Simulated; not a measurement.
# C₂H₇BN+: two torsions

The runs use an electronic-structure code; RKS PBE0-D4/def2-TZVP.

## (1) Starting geometry

SMILES `B[NH+]=CC`, 11 atoms, charge 1, spin multiplicity 1.

Atoms are counted from 1 here; the program's logs count them from 0.

Bond lengths: B1–N2 1.491 Å, B1–H5 1.206 Å, B1–H6 1.203 Å, N2–C3 1.314 Å, N2–H7 1.034 Å, C3–C4 1.458 Å, C3–H8 1.108 Å, C4–H9 1.116 Å, C4–H10 1.116 Å, C4–H11 1.106 Å. Angles: N2–B1–H5 116.0°, N2–B1–H6 116.9°, H5–B1–H6 127.1°, B1–N2–C3 124.3°, B1–N2–H7 119.2°, C3–N2–H7 116.5°, N2–C3–C4 125.4°, N2–C3–H8 115.2°, C4–C3–H8 119.4°, C3–C4–H9 108.5°, C3–C4–H10 108.4°, C3–C4–H11 114.9°, H9–C4–H10 103.0°, H9–C4–H11 110.7°, H10–C4–H11 110.6°.

Coordinates:

```xyz
11

B    -0.2442    2.0951   -0.1826
N     0.2822    0.7062   -0.3127
C    -0.2695   -0.3500    0.2416
C     0.2254   -1.7173    0.1324
H    -1.2443    2.2214    0.4788
H     0.3684    2.9648   -0.7434
H     1.1368    0.5406   -0.8700
H    -1.1841   -0.1481    0.8340
H    -0.5969   -2.3607   -0.2622
H     0.3863   -2.1175    1.1621
H     1.1398   -1.8346   -0.4779
```

This geometry comes from a loose relaxation at PBE in a small basis, which is not shown.

## (3) The grid

- dihedral H5–B1–N2–C3: 9 values from −180 to 140 °, periodic
- dihedral B1–N2–C3–C4: 9 values from −180 to 140 °, periodic

Nothing else is relaxed (all other coordinates rigid). Energies count from the relaxed molecule at the same level. Points are written as (first, second).

(The set-up runs are not shown.)

## (4) The run at (−180°, 140°)

File input.yaml:

```yaml
crystal:
  periodic: [false, false, false]
  atoms:
    - { symbol: B, position_ang: [-0.241944, 2.071927, -0.180751] }
    - { symbol: "N", position_ang: [0.283192, 0.694156, -0.310396] }
    - { symbol: C, position_ang: [1.345544, 0.390341, -0.987775] }
    - { symbol: C, position_ang: [2.347774, -0.577109, -0.578144] }
    - { symbol: H, position_ang: [-1.223599, 2.191365, 0.472135] }
    - { symbol: H, position_ang: [0.354262, 2.93016, -0.732824] }
    - { symbol: H, position_ang: [-0.200547, -0.074615, 0.14957] }
    - { symbol: H, position_ang: [1.46691, 0.919004, -1.933041] }
    - { symbol: H, position_ang: [3.32477, -0.075039, -0.557809] }
    - { symbol: H, position_ang: [2.445365, -1.33049, -1.371836] }
    - { symbol: H, position_ang: [2.142637, -1.054039, 0.378851] }
total_charge: 1
basis:
  gaussian: { orbitals: def2-TZVP }
hamiltonian:
  xc: pbe0
  dispersion: d4
output:
  forces: true
```

The run is started by

```sh
$ dft run input.yaml --threads 1 --pin off --max-ram 2560MiB --backend cpu --events-out ev --progress --plain --runs-dir out
```

Q: Estimate wall time and peak memory on 1 thread of Arm Neoverse V1, shared host.

About 5.9 s, with a peak of 0.3 GiB.
